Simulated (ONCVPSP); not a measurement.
# Pseudopotential generation for samarium: ONCV, PBE

Do these settings give a usable potential? It is generated, then checked for transferability, scattering, ghosts and hardness.

Method: ONCVPSP 4.0.1, PBE, scalar-relativistic.

## 1. Settings

Typed settings, in words:

| Item | Value |
| --- | --- |
| element | samarium (Sm, Z = 62) |
| type | optimised norm-conserving Vanderbilt (ONCV) |
| frozen core | [Kr] 4d10 |
| valence charge | 16 |
| reference configuration | 4f6 5s2 5p6 6s1.5 (charge +0.5) |
| partial waves | 5s+6s: rc 1.80 bohr, ncon 4, nbas 8, qcut 5.2 1/bohr, 2 projectors; 5p: rc 1.75 bohr, ncon 4, nbas 8, qcut 4.4 1/bohr, 2 projectors, debl 1.3 Ha; d scattering state at 0.32 Ha: rc 1.80 bohr, ncon 4, nbas 8, qcut 5.3 1/bohr, 1 projector; 4f: rc 0.90 bohr, ncon 4, nbas 9, qcut 19.7 1/bohr, 2 projectors, debl 2.4 Ha |
| local potential | polynomial inside 0.70 bohr (lpopt 5, dvloc0 4 Ha) |
| core correction | Teter function, fcfact 3.5, rcfact 1.45 |

The nodes and maxima of the atom's own shells, from an earlier all-electron run, set the scale for the radii.

All-electron outer shells of the reference configuration (PBE, scalar-relativistic, ld1.x):

```
shell  level (eV)  outermost node (bohr)  outermost maximum (bohr)
   5s      -46.20                   0.69                      1.27
   5p      -26.16                   0.73                      1.43
   6s       -5.92                   1.70                      3.57
   4f       -5.37                      –                      0.61
   5d       -4.31                   0.84                      2.14
   6p       -3.17                   2.04                      4.64
```

## 2. Generation

Sm.dat reads:

```
# ATOM AND REFERENCE CONFIGURATION
# atsym  z   nc   nv     iexc    psfile
  Sm 62.00    9    4        4      upf
#
#   n    l    f
    1    0    2.00
    2    0    2.00
    2    1    6.00
    3    0    2.00
    3    1    6.00
    3    2   10.00
    4    0    2.00
    4    1    6.00
    4    2   10.00
    4    3    6.00
    5    0    2.00
    5    1    6.00
    6    0    1.50
#
# PSEUDOPOTENTIAL AND OPTIMIZATION
# lmax
    3
#
#   l,   rc,      ep,       ncon, nbas, qcut
    0    1.80    0.00    4    8    5.20
    1    1.75    0.00    4    8    4.40
    2    1.80    0.32    4    8    5.30
    3    0.90    0.00    4    9   19.70
#
# LOCAL POTENTIAL
# lloc, lpopt,  rc(5),   dvloc0
    4    5    0.70    4.00
#
# VANDERBILT-KLEINMAN-BYLANDER PROJECTORs
# l, nproj, debl
    0    2    1.20
    1    2    1.30
    2    1    2.20
    3    2    2.40
#
# MODEL CORE CHARGE
# icmod, fcfact, rcfact
    3    3.50    1.45
#
# LOG DERIVATIVE ANALYSIS
# epsh1, epsh2, depsh
   -3.00    5.00    0.02
#
# OUTPUT GRID
# rlmax, drl
    6.00    0.01
#
# TEST CONFIGURATIONS
# ncnf
    4
# nvcnf
#   n    l    f
    4
    4    3    6.00
    5    0    2.00
    5    1    6.00
    6    0    2.00
#
    4
    4    3    6.00
    5    0    2.00
    5    1    6.00
    6    0    1.00
#
    4
    4    3    6.00
    5    0    2.00
    5    1    6.00
    6    0    0.00
#
    5
    4    3    6.00
    5    0    2.00
    5    1    6.00
    6    0    0.00
    5    2    1.00
#
```

The run is started by

```sh
$ oncvpsp.x < Sm.dat > Sm.out
```

The output, Sm.out (without the consistency checks and plot data):

```text
ONCVPSP  (Optimized Norm-Conservinng Vanderbilt PSeudopotential)
scalar-relativistic version 4.0.1

#   n    l    f        energy (Ha)
    1    0    2.00    -1.7155746E+03
    2    0    2.00    -2.8042898E+02
    2    1    6.00    -2.5014840E+02
    3    0    2.00    -6.1523467E+01
    3    1    6.00    -5.2059068E+01
    3    2   10.00    -3.9252946E+01
    4    0    2.00    -1.2310115E+01
    4    1    6.00    -9.2006137E+00
    4    2   10.00    -4.8396939E+00
    4    3    6.00    -1.9742841E-01
    5    0    2.00    -1.6978906E+00
    5    1    6.00    -9.6135611E-01
    6    0    1.50    -2.1768126E-01

Reference configufation results
  iterations    35
  all-electron total energy (Ha)   -1.04271256D+04

Begin loop to  construct optimized pseudo wave functions
and semi-local pseudopoentials for all angular momenta

Calculating optimized projector #   1

 for l=   0

    Fraction of norm inside rc  0.812959
    Optimizing pswf for qcut=   5.21 a_B^-1,  ecut=  13.55 Ha
    Residual kinetic energy error=  4.69D-04 Ha

    Energy error per electron        Cutoff
         Ha          eV             Ha
         0.01000     0.27211        9.66
         0.00100     0.02721       12.57
         0.00010     0.00272       41.03
         0.00001     0.00027       56.36

Calculating optimized projector #   2

 for l=   0

    Fraction of norm inside rc  0.042470
    Optimizing pswf for qcut=   5.21 a_B^-1,  ecut=  13.55 Ha
    Residual kinetic energy error=  1.32D-04 Ha

    Energy error per electron        Cutoff
         Ha          eV             Ha
         0.01000     0.27211        7.19
         0.00100     0.02721       10.95
         0.00010     0.00272       14.32
         0.00001     0.00027       33.00

   Wellstate for l =  1  n =  6
     eigenvalue =   0.3386
     asymptotic potential =   0.8386
     half-point radius =  3.5729

Calculating optimized projector #   1

 for l=   1

    Fraction of norm inside rc  0.618014
    Optimizing pswf for qcut=   4.40 a_B^-1,  ecut=   9.70 Ha
    Residual kinetic energy error=  4.17D-03 Ha

    Energy error per electron        Cutoff
         Ha          eV             Ha
         0.01000     0.27211        5.22
         0.00100     0.02721       34.28
         0.00010     0.00272       64.35
         0.00001     0.00027       80.35

Calculating optimized projector #   2

 for l=   1

    Fraction of norm inside rc  0.122014
    Optimizing pswf for qcut=   4.40 a_B^-1,  ecut=   9.70 Ha
    Residual kinetic energy error=  2.52D-03 Ha

    Energy error per electron        Cutoff
         Ha          eV             Ha
         0.01000     0.27211        4.67
         0.00100     0.02721       12.13
         0.00010     0.00272       37.12
         0.00001     0.00027       78.25

WARNING wellstate: moderately localized bound state found for n= 5 l=  2
WARNING scattering state with energy  0.05000000
WARNING will be used for the first projector

   Wellstate for l =  2  n =  6
     eigenvalue =   0.0500
     asymptotic potential =   0.5500
     half-point radius = 13.5079

Calculating optimized projector #   1

 for l=   2

    Fraction of norm inside rc  0.058938
    Optimizing pswf for qcut=   5.30 a_B^-1,  ecut=  14.04 Ha
    Residual kinetic energy error=  5.78D-06 Ha

    Energy error per electron        Cutoff
         Ha          eV             Ha
         0.01000     0.27211        4.15
         0.00100     0.02721        6.31
         0.00010     0.00272        8.26
         0.00001     0.00027       10.67

   Wellstate for l =  3  n =  6
     eigenvalue =   2.2026
     asymptotic potential =   2.7026
     half-point radius =  3.4177

Calculating optimized projector #   1

 for l=   3

    Fraction of norm inside rc  0.541455
    Optimizing pswf for qcut=  19.68 a_B^-1,  ecut= 193.61 Ha
    Residual kinetic energy error=  3.02D-05 Ha

    Energy error per electron        Cutoff
         Ha          eV             Ha
         0.01000     0.27211      132.11
         0.00100     0.02721      153.79
         0.00010     0.00272      171.91

Calculating optimized projector #   2

 for l=   3

    Fraction of norm inside rc  0.048691
    Optimizing pswf for qcut=  19.68 a_B^-1,  ecut= 193.61 Ha
    Residual kinetic energy error=  7.95D-07 Ha

    Energy error per electron        Cutoff
         Ha          eV             Ha
         0.01000     0.27211      115.80
         0.00100     0.02721      142.53
         0.00010     0.00272      163.51
         0.00001     0.00027      178.98

Construct Vanderbilt / Kleinmman-Bylander projectors

B matrix Hermiticity error, ll=   0
   1   2    1.1819E-04

  Orthonormal projector coefficients  2.0619E+01  1.4748E+00

B matrix Hermiticity error, ll=   1
   1   2    1.4194E-04

  Orthonormal projector coefficients  1.5913E+01  2.0303E+00

B matrix Hermiticity error, ll=   3
   1   2   -4.2164E-04

  Orthonormal projector coefficients -2.1629E+01 -5.7171E+00

Model core correction analysis
  based on d2Exc/dn_idn_j

d2excae - all-electron derivatives

   -1.797488D-02   -1.291756D-02   -1.003958D-02   -1.817394D-03
   -1.291728D-02   -2.569158D-02   -2.240530D-02   -1.792674D-03
   -1.003932D-02   -2.240525D-02   -2.280415D-02   -3.190250D-03
   -1.816790D-03   -1.791705D-03   -3.187886D-03   -3.128621D-02

d2excps - pseudofunction derivatives with no core correction

   -4.741414D-02   -1.939401D-02   -1.369213D-02   -2.480321D-03
   -1.939410D-02   -2.767084D-02   -2.348471D-02   -2.010809D-03
   -1.369220D-02   -2.348483D-02   -2.316875D-02   -3.339139D-03
   -2.479779D-03   -2.009874D-03   -3.336774D-03   -3.131314D-02

rms 2nd derivative error    7.844776E-03

rmatch, rhocmatch    0.9909    8.2902

Teter function model core charge with specified parameters

d2excps - pseudofunction derivatives with core correction

   -3.266358D-02   -1.461771D-02   -1.096954D-02   -2.027339D-03
   -1.461759D-02   -2.299066D-02   -2.057671D-02   -1.643799D-03
   -1.096937D-02   -2.057662D-02   -2.134024D-02   -3.116702D-03
   -2.026744D-03   -1.642824D-03   -3.114335D-03   -3.127388D-02

rms 2nd derivative error    3.869257E-03

Pseudoatom total energy  -81.110815

Diagnostic tests using Vanderbilt-Kleinman-Bylander pseudopotentials
  1 or more projectors used as specified by nproj input data

   l    rcore       rmatch      e in        delta e   norm test  slope test

   0   1.8022732   1.8569941  -1.6978906  -0.0000037   1.0001176   1.0001254
   0   1.8022732   1.8569941  -0.2176813   0.0000024   1.0000444   1.0000416

   1   1.7596597   1.8130868  -0.9613561  -0.0000059   1.0000942   1.0001123
   1   1.7596597   1.8130868   0.3386439   0.0000008   1.0002531   1.0002531

   2   1.8022732   1.8569941   0.0500000   0.0000091   1.0000021   1.0000021

   3   0.9004402   0.9277795  -0.1974284   0.0001239   1.0002778   1.0001179
   3   0.9004402   0.9277795   2.2025716  -0.0000567   1.0006870   1.0006870

 Testing for bound ghosts
   n   l    E NL Schr. Eq   E Basis Diag.   E Cutoff

       0                      -22.271594     80.98  WARNING - GHOST(-)
   1   0       -1.697894       -1.697883     80.98
   2   0       -0.217679       -0.120158     80.98

       1                       -6.467552     97.61  WARNING - GHOST(-)
   2   1       -0.961362       -0.961003     97.61

       2                       -0.992458     79.06  WARNING - GHOST(-)
   3   2       -0.158219       -0.127431     79.06

   4   3       -0.197305       -0.162445    607.97

 Testing for highly-localized positive-energy ghosts
       l    <radius>/rc     E Basis Diag.   E Cutoff

       0        0.875259        5.599724     80.98  WARNING - GHOST(+)

Test configuration 0

   n   l     f        eae           eps        diff
   1   0  2.0000-1715.57458187
   2   0  2.0000 -280.42897737
   2   1  6.0000 -250.14839713
   3   0  2.0000  -61.52346690
   3   1  6.0000  -52.05906846
   3   2 10.0000  -39.25294587
   4   0  2.0000  -12.31011525
   4   1  6.0000   -9.20061373
   4   2 10.0000   -4.83969385
   4   3  6.0000   -0.19742841   -0.19730455    1.24D-04
   5   0  2.0000   -1.69789065   -1.69789436   -3.71D-06
   5   1  6.0000   -0.96135611   -0.96136196   -5.86D-06
   6   0  1.5000   -0.21768126   -0.21767887    2.39D-06

    Total energies and differences
      AE_ref= -1.04271256D+04  AE_tst= -1.04271256D+04  dif=  0.00D+00
      PS_ref= -8.11108152D+01  PS_tst= -8.11108152D+01  dif=  7.11D-14
      PSP excitation error= -7.11D-14

Test configuration 1

   n   l     f        eae           eps        diff
   1   0  2.0000-1715.46762353
   2   0  2.0000 -280.32244389
   2   1  6.0000 -250.04180156
   3   0  2.0000  -61.41751863
   3   1  6.0000  -51.95310750
   3   2 10.0000  -39.14693041
   4   0  2.0000  -12.20393379
   4   1  6.0000   -9.09434452
   4   2 10.0000   -4.73328547
   4   3  6.0000   -0.09079766   -0.09072359    7.41D-05
   5   0  2.0000   -1.59012970   -1.59011349    1.62D-05
   5   1  6.0000   -0.85372802   -0.85370296    2.51D-05
   6   0  2.0000   -0.13165857   -0.13165550    3.06D-06

    Total energies and differences
      AE_ref= -1.04271256D+04  AE_tst= -1.04272129D+04  dif= -8.74D-02
      PS_ref= -8.11108152D+01  PS_tst= -8.11978976D+01  dif= -8.71D-02
      PSP excitation error= -2.72D-04

Test configuration 2

   n   l     f        eae           eps        diff
   1   0  2.0000-1715.69265027
   2   0  2.0000 -280.54641740
   2   1  6.0000 -250.26591264
   3   0  2.0000  -61.64014715
   3   1  6.0000  -52.17576397
   3   2 10.0000  -39.36971079
   4   0  2.0000  -12.42706189
   4   1  6.0000   -9.31766422
   4   2 10.0000   -4.95690466
   4   3  6.0000   -0.31476968   -0.31459387    1.76D-04
   5   0  2.0000   -1.81649468   -1.81652074   -2.61D-05
   5   1  6.0000   -1.07952524   -1.07956361   -3.84D-05
   6   0  1.0000   -0.30941415   -0.30941341    7.43D-07

    Total energies and differences
      AE_ref= -1.04271256D+04  AE_tst= -1.04269940D+04  dif=  1.32D-01
      PS_ref= -8.11108152D+01  PS_tst= -8.09792580D+01  dif=  1.32D-01
      PSP excitation error=  5.17D-05

Test configuration 3

   n   l     f        eae           eps        diff
   1   0  2.0000-1715.95786761
   2   0  2.0000 -280.80988781
   2   1  6.0000 -250.52957424
   3   0  2.0000  -61.90160557
   3   1  6.0000  -52.43726111
   3   2 10.0000  -39.63139218
   4   0  2.0000  -12.68914966
   4   1  6.0000   -9.58000331
   4   2 10.0000   -5.21961853
   4   3  6.0000   -0.57733945   -0.57707009    2.69D-04
   5   0  2.0000   -2.08170370   -2.08177648   -7.28D-05
   5   1  6.0000   -1.34253373   -1.34263494   -1.01D-04

    Total energies and differences
      AE_ref= -1.04271256D+04  AE_tst= -1.04265864D+04  dif=  5.39D-01
      PS_ref= -8.11108152D+01  PS_tst= -8.05716078D+01  dif=  5.39D-01
      PSP excitation error= -4.83D-05

Test configuration 4

   n   l     f        eae           eps        diff
   1   0  2.0000-1715.63189813
   2   0  2.0000 -280.48331720
   2   1  6.0000 -250.20281633
   3   0  2.0000  -61.57915830
   3   1  6.0000  -52.11474635
   3   2 10.0000  -39.30829998
   4   0  2.0000  -12.36522126
   4   1  6.0000   -9.25542402
   4   2 10.0000   -4.89380722
   4   3  6.0000   -0.25109516   -0.25214159   -1.05D-03
   5   0  2.0000   -1.74910600   -1.74881305    2.93D-04
   5   1  6.0000   -1.01626841   -1.01571406    5.54D-04
   5   2  1.0000   -0.22192572   -0.22120785    7.18D-04

    Total energies and differences
      AE_ref= -1.04271256D+04  AE_tst= -1.04269424D+04  dif=  1.83D-01
      PS_ref= -8.11108152D+01  PS_tst= -8.09269939D+01  dif=  1.84D-01
      PSP excitation error= -6.44D-04
```

It took 7.4 s on 1 thread of Intel Xeon Platinum 8488C, shared host.

The projector energies used in the d channel were 0.050 Ha; the program set a typed value aside.

Partial waves on a coarse radial grid (AE all-electron, PS pseudo):

```tsv
r (bohr)	5s AE	5s PS	4f AE	4f PS
0.090	-0.1465	0.0328	0.0453	0.0070
0.180	0.3534	0.0706	0.2572	0.0920
0.270	0.0964	0.1178	0.5346	0.3356
0.360	-0.3427	0.1777	0.7666	0.6786
0.450	-0.5306	0.2520	0.9170	0.9561
0.540	-0.4404	0.3400	0.9896	1.0681
0.630	-0.1875	0.4384	1.0043	1.0528
0.720	0.1177	0.5420	0.9817	0.9951
0.810	0.4042	0.6443	0.9377	0.9385
0.900	0.6382	0.7393	0.8829	0.8826
0.990	0.8092	0.8216	0.8239	0.8237
1.080	0.9202	0.8870	0.7648	0.7646
1.170	0.9794	0.9323	0.7077	0.7075
1.260	0.9971	0.9552	0.6536	0.6534
1.350	0.9832	0.9547	0.6029	0.6028
1.440	0.9465	0.9314	0.5558	0.5557
1.530	0.8944	0.8886	0.5123	0.5122
1.620	0.8328	0.8314	0.4723	0.4721
1.710	0.7664	0.7662	0.4355	0.4354
1.800	0.6983	0.6983	0.4017	0.4017
1.890	0.6312	0.6312	0.3709	0.3708
1.980	0.5668	0.5667	0.3427	0.3426
2.070	0.5060	0.5059	0.3169	0.3168
2.160	0.4495	0.4495	0.2933	0.2932
2.250	0.3977	0.3976	0.2717	0.2717
2.340	0.3506	0.3506	0.2520	0.2520
```

Densities times 4π (e/bohr³); a dash where the program caps the true core:

```tsv
r (bohr)	pseudo valence	true core	model core
0.090	0.3714	–	28.66
0.270	10.06	–	25.94
0.450	28.65	–	21.22
0.630	19.36	88.2	15.61
0.810	11.59	29.71	10.27
0.990	8.123	8.351	5.973
1.170	6.107	2.231	3.024
1.350	4.667	0.5938	1.3
1.530	3.351	0.1597	0.4544
1.710	2.208	0.04354	0.1189
1.890	1.395	0.01205	0.01909
2.070	0.8704	0.003383	0.0007641
2.250	0.5456	0.00096	0.0002971
```

## 3. Transferability, from the output's test configurations

4 tests are set aside: for configurations with 4f electrons this program's all-electron energy can differ from that of ld1.x by tens of meV, so the printed difference can't be read as the potential's error alone.

## 4. Scattering by logarithmic derivatives

Taken from the files of the generation run. The phase is arctan(r·R′/R) of the radial function R, unwrapped, with energies in Ha. A pole is an energy at which the radial function vanishes at the test radius. The pseudo phase is shifted by a multiple of π to meet the all-electron one at the reference energy. Levels narrower than the energy grid can be missing from the poles. The last column is the largest difference on the grid between −0.5 and +0.5 Ha.

| channel | radius (bohr) | reference (Ha) | poles AE | poles PS | window around the reference with phases within 0.05 rad (Ha) | largest difference near zero (rad) |
| --- | --- | --- | --- | --- | --- | --- |
| s | 1.82 | -0.22 | -0.71 | -0.71 | below 2.5 | 0.000 |
| p | 1.78 | -0.96 | 0.72 | 0.72 | below 4.0 | 0.000 |
| d | 1.82 | 0.05 | 2.50 | -0.98, 2.54 | above -0.6 | 0.013 |
| f | 0.91 | -0.20 | 3.13 | 3.13 | the whole range | 0.000 |

Phases (rad) along the scan:

```tsv
E (Ha)	d AE	d PS	f AE	f PS
-2.98	1.246	4.372	0.504	0.504
-2.54	1.200	4.322	0.302	0.302
-2.10	1.134	4.249	0.045	0.045
-1.66	1.030	4.127	-0.251	-0.251
-1.22	0.848	3.850	-0.542	-0.542
-0.78	0.478	0.600	-0.789	-0.789
-0.34	-0.213	-0.200	-0.981	-0.981
0.10	-0.846	-0.846	-1.125	-1.125
0.54	-1.167	-1.164	-1.235	-1.235
0.98	-1.331	-1.327	-1.321	-1.321
1.42	-1.430	-1.425	-1.390	-1.390
1.86	-1.498	-1.493	-1.447	-1.447
2.30	-1.550	-1.545	-1.495	-1.495
2.74	-1.595	-1.590	-1.537	-1.537
3.18	-1.637	-1.633	-1.575	-1.575
3.62	-1.682	-1.678	-1.609	-1.609
4.06	-1.734	-1.733	-1.642	-1.642
4.50	-1.804	-1.807	-1.673	-1.673
4.94	-1.914	-1.929	-1.704	-1.704
```

## 5. Plane-wave cutoff and ghosts

From the same output: the cutoffs (Ha) at which the residual kinetic energy of the hardest occupied pseudo-wave falls to 1 and 0.1 mHa per electron are 154 Ha and 172 Ha.

The program's own ghost test: GHOST(-) flagged for s at -606.0 eV, p at -176.0 eV, d at -27.0 eV; GHOST(+) flagged for s at 152.4 eV.

Cutoff (Ha) at which the first wave of each channel reaches a given error (Ha per electron):

```tsv
error	s	p	d	f
1.0e-02	9.7	5.2	4.2	132.1
3.2e-03	11.1	11.0	5.3	143.4
1.0e-03	12.6	34.3	6.3	153.8
3.2e-04	15.5	57.9	7.2	163.2
1.0e-04	41.0	64.3	8.3	171.9
3.2e-05	51.4	69.2	9.2	189.1
```

## 6. Results

| quantity | value |
| --- | --- |
| cutoffs for 1 and 0.1 mHa per electron, occupied waves | 154 Ha and 172 Ha |
| bound ghosts | s at -606.04 eV, p at -175.99 eV, d at -27.01 eV |
| GHOST(+) flags | s at 152 eV |
| largest phase difference near zero energy, channels read | 0.013 rad |
| rms error of d²Exc/dn², without and with the model core | 7.84 and 3.87 mHa |
| projector energies reset by the program | d: 0.050 Ha |

**Reading.** It has a bound ghost (s, p, d), a state that the atom doesn't have, and that rules the file out. It counts as very hard, with 154 Ha needed at the looser tolerance. At the looser tolerance the 4f wave is the slowest; 5p needs 34 Ha. Near zero energy the phases of the channels with partial waves agree within 0.013 rad. The pseudo curves have a pole with no partner nearby in the atom's: d at -0.98 Ha. The program also flags highly localised states, GHOST(+) (s). All of this concerns the isolated atom, not yet a solid.
